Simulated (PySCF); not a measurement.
# CH₈OSSi₂: core binding energies at several levels of theory, part 2 of 4

PySCF 2.14.0. Atoms count from 0. Earlier steps stand in the parts before.

## Step 4: Core-electron binding energies: PBE0, X2C

The job: settings as JSON, then the geometry in Å.

```
{"job": {"kind": "xps", "xc": "PBE0"}, "charge": 0, "multiplicity": 1}
C     -2.089943    -0.614380     0.389734
S     -1.119680    -1.083852    -1.081936
Si     0.030234     0.688817    -1.369551
O      1.147753     0.891065    -0.158856
Si     2.061002    -0.099262     0.820282
H     -1.440080    -0.414667     1.252590
H     -2.721265     0.261969     0.186210
H     -2.737232    -1.469216     0.626032
H      0.700427     0.495899    -2.685479
H     -0.842618     1.894613    -1.358814
H      1.187222    -0.782118     1.821236
H      2.780810    -1.129831     0.014360
H      3.048091     0.758305     1.532566
```

Level: delta-SCF UKS PBE0, pcX-2 on the ionised atom, pcseg-1 elsewhere, spin-free X2C.

What it wrote:

```text
ground state, core basis on atom 0 (C), 153 functions
  cycle   1  E = -1096.89567064  |g| = 6.70e-01
  cycle   2  E = -1096.73025103  |g| = 1.14e+00
  cycle   3  E = -1096.98218176  |g| = 8.85e-02
  cycle   4  E = -1096.98403045  |g| = 3.55e-02
  cycle   5  E = -1096.98443913  |g| = 6.32e-03
  cycle   6  E = -1096.98445009  |g| = 1.13e-03
  cycle   7  E = -1096.98445162  |g| = 5.56e-04
  cycle   8  E = -1096.98445109  |g| = 8.07e-05
  E(ground) = -1096.98410973 Eh
hole in C 1s of atom 0
  cycle   1  E = -1085.72554874  |g| = 1.51e+00
  cycle   2  E = -1085.18198431  |g| = 1.72e+00
  cycle   3  E = -1086.24898960  |g| = 2.94e-01
  cycle   4  E = -1086.28611072  |g| = 7.83e-02
  cycle   5  E = -1086.28952979  |g| = 1.91e-02
  cycle   6  E = -1086.28968863  |g| = 9.79e-03
  cycle   7  E = -1086.28972847  |g| = 2.58e-03
  cycle   8  E = -1086.28973680  |g| = 1.08e-03
  cycle   9  E = -1086.28973904  |g| = 3.57e-04
  E(ion) = -1086.28940416 Eh   <S^2> = 0.7662   hole on atom = 1.000   binding energy = 291.018 eV
ground state, core basis on atom 1 (S), 164 functions
  cycle   1  E = -1097.12082836  |g| = 2.77e-01
  cycle   2  E = -1097.12091491  |g| = 2.98e-02
  cycle   3  E = -1097.12091369  |g| = 2.19e-02
  cycle   4  E = -1097.12100399  |g| = 5.21e-03
  cycle   5  E = -1097.12100946  |g| = 1.08e-03
  cycle   6  E = -1097.12101099  |g| = 2.26e-04
  E(ground) = -1097.12062336 Eh
hole in S 1s of atom 1
  cycle   1  E = -1004.99098111  |g| = 5.13e+00
  cycle   2  E = -1005.44290061  |g| = 2.05e+00
  cycle   3  E = -1005.93425873  |g| = 7.52e-01
  cycle   4  E = -1006.15975574  |g| = 3.07e-01
  cycle   5  E = -1006.19526626  |g| = 1.36e-01
  cycle   6  E = -1006.20234564  |g| = 1.88e-02
  cycle   7  E = -1006.20247940  |g| = 9.27e-03
  cycle   8  E = -1006.20252068  |g| = 9.92e-04
  cycle   9  E = -1006.20252113  |g| = 2.70e-04
  E(ion) = -1006.20220245 Eh   <S^2> = 0.7516   hole on atom = 1.000   binding energy = 2474.016 eV
hole in S 2p of atom 1
  cycle   1  E = -1090.48081692  |g| = 1.52e+00
  cycle   2  E = -1090.50726318  |g| = 1.15e+00
  cycle   3  E = -1090.89178022  |g| = 2.25e-01
  cycle   4  E = -1090.90967216  |g| = 1.42e-01
  cycle   5  E = -1090.91705953  |g| = 3.81e-02
  cycle   6  E = -1090.91768655  |g| = 8.15e-03
  cycle   7  E = -1090.91771940  |g| = 1.02e-03
  cycle   8  E = -1090.91772061  |g| = 3.76e-04
  E(ion) = -1090.91741818 Eh   <S^2> = 0.7522   hole on atom = 1.001   binding energy = 168.798 eV
  2p3/2 = 168.488 eV   2p1/2 = 169.712 eV
ground state, core basis on atom 2 (Si), 164 functions
  cycle   1  E = -1097.05823173  |g| = 2.11e-01
  cycle   2  E = -1097.05831219  |g| = 3.63e-02
  cycle   3  E = -1097.05832605  |g| = 2.86e-02
  cycle   4  E = -1097.05851783  |g| = 5.28e-03
  cycle   5  E = -1097.05852525  |g| = 1.29e-03
  cycle   6  E = -1097.05852682  |g| = 1.29e-04
  E(ground) = -1097.05805807 Eh
hole in Si 1s of atom 2
  cycle   1  E = -1028.16132752  |g| = 4.39e+00
  cycle   2  E = -1028.27380642  |g| = 2.05e+00
  cycle   3  E = -1028.83602306  |g| = 7.95e-01
  cycle   4  E = -1029.19263456  |g| = 2.66e-01
  cycle   5  E = -1029.23794481  |g| = 6.63e-02
  cycle   6  E = -1029.23982689  |g| = 3.88e-02
  cycle   7  E = -1029.24040659  |g| = 9.44e-03
  cycle   8  E = -1029.24044658  |g| = 1.60e-03
  cycle   9  E = -1029.24044707  |g| = 4.37e-04
  E(ion) = -1029.24000459 Eh   <S^2> = 0.7519   hole on atom = 1.000   binding energy = 1845.423 eV
hole in Si 2p of atom 2
  cycle   1  E = -1092.77776235  |g| = 1.23e+00
  cycle   2  E = -1092.63833125  |g| = 1.09e+00
  cycle   3  E = -1093.04875059  |g| = 3.00e-01
  cycle   4  E = -1093.10650547  |g| = 6.82e-02
  cycle   5  E = -1093.10930427  |g| = 2.45e-02
  cycle   6  E = -1093.10960008  |g| = 9.79e-03
  cycle   7  E = -1093.10963755  |g| = 1.81e-03
  cycle   8  E = -1093.10964078  |g| = 5.67e-04
  cycle   9  E = -1093.10964071  |g| = 2.36e-04
  E(ion) = -1093.10921103 Eh   <S^2> = 0.7527   hole on atom = 1.003   binding energy = 107.454 eV
  2p3/2 = 107.282 eV   2p1/2 = 107.900 eV
ground state, core basis on atom 3 (O), 153 functions
  cycle   1  E = -1097.01796412  |g| = 9.37e-02
  cycle   2  E = -1097.01765034  |g| = 5.51e-02
  cycle   3  E = -1097.01777173  |g| = 5.01e-02
  cycle   4  E = -1097.01821200  |g| = 2.44e-03
  cycle   5  E = -1097.01821288  |g| = 3.93e-04
  E(ground) = -1097.01801459 Eh
hole in O 1s of atom 3
  cycle   1  E = -1076.43986246  |g| = 2.24e+00
  cycle   2  E = -1076.08206654  |g| = 2.12e+00
  cycle   3  E = -1077.22707820  |g| = 3.45e-01
  cycle   4  E = -1077.25759546  |g| = 1.73e-01
  cycle   5  E = -1077.27792845  |g| = 3.11e-02
  cycle   6  E = -1077.27845324  |g| = 3.12e-03
  cycle   7  E = -1077.27845917  |g| = 1.25e-03
  cycle   8  E = -1077.27846076  |g| = 4.35e-04
  E(ion) = -1077.27865256 Eh   <S^2> = 0.7582   hole on atom = 1.000   binding energy = 537.135 eV
ground state, core basis on atom 4 (Si), 164 functions
  cycle   1  E = -1097.05518655  |g| = 2.22e-01
  cycle   2  E = -1097.05360010  |g| = 1.25e-01
  cycle   3  E = -1097.05416745  |g| = 1.08e-01
  cycle   4  E = -1097.05633296  |g| = 8.17e-03
  cycle   5  E = -1097.05634514  |g| = 8.35e-04
  cycle   6  E = -1097.05634601  |g| = 2.16e-04
  E(ground) = -1097.05622222 Eh
hole in Si 1s of atom 4
  cycle   1  E = -1028.17462968  |g| = 4.38e+00
  cycle   2  E = -1027.50377490  |g| = 2.19e+00
  cycle   3  E = -1028.31002649  |g| = 1.20e+00
  cycle   4  E = -1029.18542040  |g| = 3.67e-01
  cycle   5  E = -1029.20582351  |g| = 3.05e-01
  cycle   6  E = -1029.24156275  |g| = 2.78e-02
  cycle   7  E = -1029.24195659  |g| = 6.79e-03
  cycle   8  E = -1029.24198175  |g| = 2.94e-03
  cycle   9  E = -1029.24198538  |g| = 7.40e-04
  cycle  10  E = -1029.24198557  |g| = 2.07e-04
  E(ion) = -1029.24185013 Eh   <S^2> = 0.7518   hole on atom = 1.000   binding energy = 1845.323 eV
hole in Si 2p of atom 4
  cycle   1  E = -1092.78728577  |g| = 1.22e+00
  cycle   2  E = -1092.30401684  |g| = 1.22e+00
  cycle   3  E = -1092.99274196  |g| = 3.94e-01
  cycle   4  E = -1093.10110054  |g| = 9.82e-02
  cycle   5  E = -1093.10291470  |g| = 9.16e-02
  cycle   6  E = -1093.10629743  |g| = 2.00e-02
  cycle   7  E = -1093.10647505  |g| = 4.01e-03
  cycle   8  E = -1093.10648472  |g| = 1.25e-03
  cycle   9  E = -1093.10648726  |g| = 3.67e-04
  E(ion) = -1093.10637275 Eh   <S^2> = 0.7522   hole on atom = 1.002   binding energy = 107.481 eV
  2p3/2 = 107.235 eV   2p1/2 = 107.853 eV
```

Run time: 69 s. Hardware: 1 thread of Arm Neoverse V2, shared host; peak memory 0.71 GiB.

The holes in one table. −ε is the ground-state orbital energy:

```
       hole  stands for                  environment  ΔSCF (eV; 2p as the shell's mean)  −ε (eV)   ⟨S²⟩
  C1s on C0          C0    methyl carbon bonded to S                             291.02    279.4  0.766
  S1s on S1          S1       sulfur bonded to C, Si                            2474.02   2429.7  0.752
  S2p on S1          S1       sulfur bonded to C, Si                             168.90    161.4  0.752
Si1s on Si2         Si2  silicon bonded to O, S, 2 H                            1845.42   1807.8  0.752
Si2p on Si2         Si2  silicon bonded to O, S, 2 H                             107.49    100.5  0.753
  O1s on O3          O3        oxygen bonded to 2 Si                             537.14    523.1  0.758
Si1s on Si4         Si4     silicon bonded to O, 3 H                            1845.32   1807.3  0.752
Si2p on Si4         Si4     silicon bonded to O, 3 H                             107.44    100.1  0.752
```

With the spin-orbit splitting: S1 2p3/2 168.49, 2p1/2 169.71 eV; Si2 2p3/2 107.28, 2p1/2 107.90 eV; Si4 2p3/2 107.24, 2p1/2 107.85 eV. The table gives each 2p level as the mean over the whole 2p shell (two parts 2p3/2, one part 2p1/2), which differs a little from the single hole in the log.

## Step 5: Core-electron binding energies: PBE, X2C

Settings changed since step 4:

```diff
@@ -1,2 +1,2 @@
-{"job": {"kind": "xps", "xc": "PBE0"}, "charge": 0, "multiplicity": 1}
+{"job": {"kind": "xps", "xc": "PBE"}, "charge": 0, "multiplicity": 1}
 C     -2.089943    -0.614380     0.389734
```

Level: delta-SCF UKS PBE, pcX-2 on the ionised atom, pcseg-1 elsewhere, spin-free X2C.

What it wrote:

```text
ground state, core basis on atom 0 (C), 153 functions
  cycle   1  E = -1096.75975828  |g| = 8.04e-01
  cycle   2  E = -1096.11866259  |g| = 1.92e+00
  cycle   3  E = -1096.87788404  |g| = 2.06e-01
  cycle   4  E = -1096.88742999  |g| = 1.02e-01
  cycle   5  E = -1096.89046332  |g| = 2.57e-02
  cycle   6  E = -1096.89067479  |g| = 6.83e-03
  cycle   7  E = -1096.89068769  |g| = 2.36e-03
  cycle   8  E = -1096.89068707  |g| = 4.03e-04
  E(ground) = -1096.89030575 Eh
hole in C 1s of atom 0
  cycle   1  E = -1085.64564914  |g| = 1.52e+00
  cycle   2  E = -1083.27898843  |g| = 2.43e+00
  cycle   3  E = -1085.88035347  |g| = 7.24e-01
  cycle   4  E = -1086.07052627  |g| = 5.51e-01
  cycle   5  E = -1086.19336602  |g| = 2.02e-01
  cycle   6  E = -1086.20804174  |g| = 7.55e-02
  cycle   7  E = -1086.21094479  |g| = 1.23e-02
  cycle   8  E = -1086.21103523  |g| = 3.22e-03
  cycle   9  E = -1086.21104054  |g| = 4.65e-04
  E(ion) = -1086.21065994 Eh   <S^2> = 0.7628   hole on atom = 1.000   binding energy = 290.608 eV
ground state, core basis on atom 1 (S), 164 functions
  cycle   1  E = -1097.02788743  |g| = 3.54e-01
  cycle   2  E = -1097.02795343  |g| = 4.51e-02
  cycle   3  E = -1097.02785330  |g| = 3.90e-02
  cycle   4  E = -1097.02813452  |g| = 1.03e-02
  cycle   5  E = -1097.02816408  |g| = 3.64e-03
  cycle   6  E = -1097.02816653  |g| = 6.36e-04
  cycle   7  E = -1097.02816699  |g| = 2.08e-04
  E(ground) = -1097.02770322 Eh
hole in S 1s of atom 1
  cycle   1  E = -1004.93873742  |g| = 5.17e+00
  cycle   2  E = -1002.93486573  |g| = 2.90e+00
  cycle   3  E = -990.59076628  |g| = 3.25e+00
  cycle   4  E = -1006.08427013  |g| = 3.19e-01
  cycle   5  E = -1006.11455008  |g| = 2.74e-01
  cycle   6  E = -1006.15518825  |g| = 9.90e-02
  cycle   7  E = -1006.15857451  |g| = 4.01e-02
  cycle   8  E = -1006.15921293  |g| = 7.29e-03
  cycle   9  E = -1006.15923934  |g| = 1.99e-03
  cycle  10  E = -1006.15924041  |g| = 7.14e-04
  cycle  11  E = -1006.15924068  |g| = 2.20e-04
  E(ion) = -1006.15886224 Eh   <S^2> = 0.7512   hole on atom = 1.000   binding energy = 2472.667 eV
hole in S 2p of atom 1
  cycle   1  E = -1090.40000112  |g| = 1.53e+00
  cycle   2  E = -1088.29634357  |g| = 2.00e+00
  cycle   3  E = -1090.37886296  |g| = 8.76e-01
  cycle   4  E = -1090.80205391  |g| = 2.66e-01
  cycle   5  E = -1090.82337286  |g| = 1.99e-01
  cycle   6  E = -1090.83888135  |g| = 5.03e-02
  cycle   7  E = -1090.83995012  |g| = 1.72e-02
  cycle   8  E = -1090.84011298  |g| = 2.76e-03
  cycle   9  E = -1090.84011733  |g| = 8.19e-04
  cycle  10  E = -1090.84011684  |g| = 2.41e-04
  E(ion) = -1090.83976061 Eh   <S^2> = 0.7513   hole on atom = 1.001   binding energy = 168.382 eV
  2p3/2 = 168.091 eV   2p1/2 = 169.330 eV
ground state, core basis on atom 2 (Si), 164 functions
  cycle   1  E = -1096.96467046  |g| = 2.70e-01
  cycle   2  E = -1096.96454731  |g| = 5.78e-02
  cycle   3  E = -1096.96414822  |g| = 6.00e-02
  cycle   4  E = -1096.96500432  |g| = 1.58e-02
  cycle   5  E = -1096.96507720  |g| = 4.05e-03
  cycle   6  E = -1096.96508051  |g| = 7.29e-04
  cycle   7  E = -1096.96508154  |g| = 2.13e-04
  E(ground) = -1096.96451006 Eh
hole in Si 1s of atom 2
  cycle   1  E = -1028.10338241  |g| = 4.42e+00
  cycle   2  E = -1027.03511139  |g| = 2.70e+00
  cycle   3  E = -1027.78870221  |g| = 1.40e+00
  cycle   4  E = -1028.99137526  |g| = 5.79e-01
  cycle   5  E = -1029.07086457  |g| = 5.31e-01
  cycle   6  E = -1029.18258968  |g| = 1.52e-01
  cycle   7  E = -1029.19173176  |g| = 4.51e-02
  cycle   8  E = -1029.19291480  |g| = 1.18e-02
  cycle   9  E = -1029.19298545  |g| = 3.69e-03
  cycle  10  E = -1029.19299232  |g| = 1.11e-03
  cycle  11  E = -1029.19299331  |g| = 1.73e-04
  E(ion) = -1029.19244866 Eh   <S^2> = 0.7514   hole on atom = 1.000   binding energy = 1844.172 eV
hole in Si 2p of atom 2
  cycle   1  E = -1092.69564580  |g| = 1.24e+00
  cycle   2  E = -1091.84507331  |g| = 1.62e+00
  cycle   3  E = -1092.83277113  |g| = 5.17e-01
  cycle   4  E = -1093.00852556  |g| = 1.94e-01
  cycle   5  E = -1093.02208695  |g| = 1.51e-01
  cycle   6  E = -1093.03097572  |g| = 3.85e-02
  cycle   7  E = -1093.03165278  |g| = 6.49e-03
  cycle   8  E = -1093.03167826  |g| = 2.01e-03
  cycle   9  E = -1093.03167897  |g| = 6.95e-04
  cycle  10  E = -1093.03168075  |g| = 1.67e-04
  E(ion) = -1093.03115326 Eh   <S^2> = 0.7517   hole on atom = 1.002   binding energy = 107.032 eV
  2p3/2 = 106.864 eV   2p1/2 = 107.491 eV
ground state, core basis on atom 3 (O), 153 functions
  cycle   1  E = -1096.92309846  |g| = 1.18e-01
  cycle   2  E = -1096.92164365  |g| = 9.78e-02
  cycle   3  E = -1096.92187570  |g| = 9.44e-02
  cycle   4  E = -1096.92349776  |g| = 7.02e-03
  cycle   5  E = -1096.92351086  |g| = 1.49e-03
  cycle   6  E = -1096.92351201  |g| = 3.28e-04
  E(ground) = -1096.92326966 Eh
hole in O 1s of atom 3
  cycle   1  E = -1076.35354447  |g| = 2.26e+00
  cycle   2  E = -1075.01871642  |g| = 2.64e+00
  cycle   3  E = -1076.96814439  |g| = 6.18e-01
  cycle   4  E = -1076.96042646  |g| = 5.61e-01
  cycle   5  E = -1077.18803086  |g| = 1.06e-01
  cycle   6  E = -1077.19407687  |g| = 2.39e-02
  cycle   7  E = -1077.19440621  |g| = 8.24e-03
  cycle   8  E = -1077.19444715  |g| = 2.74e-03
  cycle   9  E = -1077.19445176  |g| = 5.60e-04
  cycle  10  E = -1077.19445147  |g| = 6.11e-05
  E(ion) = -1077.19472381 Eh   <S^2> = 0.7566   hole on atom = 1.000   binding energy = 536.841 eV
ground state, core basis on atom 4 (Si), 164 functions
  cycle   1  E = -1096.96166598  |g| = 2.80e-01
  cycle   2  E = -1096.95726511  |g| = 1.81e-01
  cycle   3  E = -1096.95446348  |g| = 2.12e-01
  cycle   4  E = -1096.96297213  |g| = 2.13e-02
  cycle   5  E = -1096.96305946  |g| = 3.45e-03
  cycle   6  E = -1096.96306137  |g| = 1.05e-03
  cycle   7  E = -1096.96306138  |g| = 2.50e-04
  E(ground) = -1096.96296929 Eh
hole in Si 1s of atom 4
  cycle   1  E = -1028.11510075  |g| = 4.41e+00
  cycle   2  E = -1026.60705101  |g| = 2.64e+00
  cycle   3  E = -1023.18864385  |g| = 2.59e+00
  cycle   4  E = -1028.93843955  |g| = 7.46e-01
  cycle   5  E = -1028.97744992  |g| = 7.27e-01
  cycle   6  E = -1029.17787759  |g| = 1.62e-01
  cycle   7  E = -1029.19159833  |g| = 5.29e-02
  cycle   8  E = -1029.19274231  |g| = 2.16e-02
  cycle   9  E = -1029.19303963  |g| = 4.71e-03
  cycle  10  E = -1029.19305122  |g| = 9.24e-04
  cycle  11  E = -1029.19305490  |g| = 4.51e-04
  E(ion) = -1029.19293745 Eh   <S^2> = 0.7514   hole on atom = 1.000   binding energy = 1844.116 eV
hole in Si 2p of atom 4
  cycle   1  E = -1092.70319443  |g| = 1.23e+00
  cycle   2  E = -1091.18232697  |g| = 1.63e+00
  cycle   3  E = -1092.68174048  |g| = 6.93e-01
  cycle   4  E = -1092.99674800  |g| = 2.27e-01
  cycle   5  E = -1093.00439633  |g| = 2.36e-01
  cycle   6  E = -1093.02569247  |g| = 3.96e-02
  cycle   7  E = -1093.02653855  |g| = 1.35e-02
  cycle   8  E = -1093.02666536  |g| = 4.75e-03
  cycle   9  E = -1093.02667787  |g| = 9.79e-04
  cycle  10  E = -1093.02668002  |g| = 3.86e-04
  E(ion) = -1093.02659433 Eh   <S^2> = 0.7516   hole on atom = 1.002   binding energy = 107.114 eV
  2p3/2 = 106.857 eV   2p1/2 = 107.483 eV
```

Run time: 36 s. Hardware: 1 thread of Arm Neoverse V2, shared host; peak memory 0.57 GiB.

Binding energies by hole, beside the orbital energy of the ground state; the difference holds orbital relaxation and, for a density functional, its self-interaction error:

```
       hole  stands for                  environment  ΔSCF (eV; 2p as the shell's mean)  −ε (eV)   ⟨S²⟩
  C1s on C0          C0    methyl carbon bonded to S                             290.61    270.1  0.763
  S1s on S1          S1       sulfur bonded to C, Si                            2472.67   2402.9  0.751
  S2p on S1          S1       sulfur bonded to C, Si                             168.50    154.7  0.751
Si1s on Si2         Si2  silicon bonded to O, S, 2 H                            1844.17   1784.5  0.751
Si2p on Si2         Si2  silicon bonded to O, S, 2 H                             107.07     95.0  0.752
  O1s on O3          O3        oxygen bonded to 2 Si                             536.84    510.7  0.757
Si1s on Si4         Si4     silicon bonded to O, 3 H                            1844.12   1784.1  0.751
Si2p on Si4         Si4     silicon bonded to O, 3 H                             107.07     94.6  0.752
```

With the spin-orbit splitting: S1 2p3/2 168.09, 2p1/2 169.33 eV; Si2 2p3/2 106.86, 2p1/2 107.49 eV; Si4 2p3/2 106.86, 2p1/2 107.48 eV. The table gives each 2p level as the mean over the whole 2p shell (two parts 2p3/2, one part 2p1/2), which differs a little from the single hole in the log.

(Continued in part 3 of 4.)
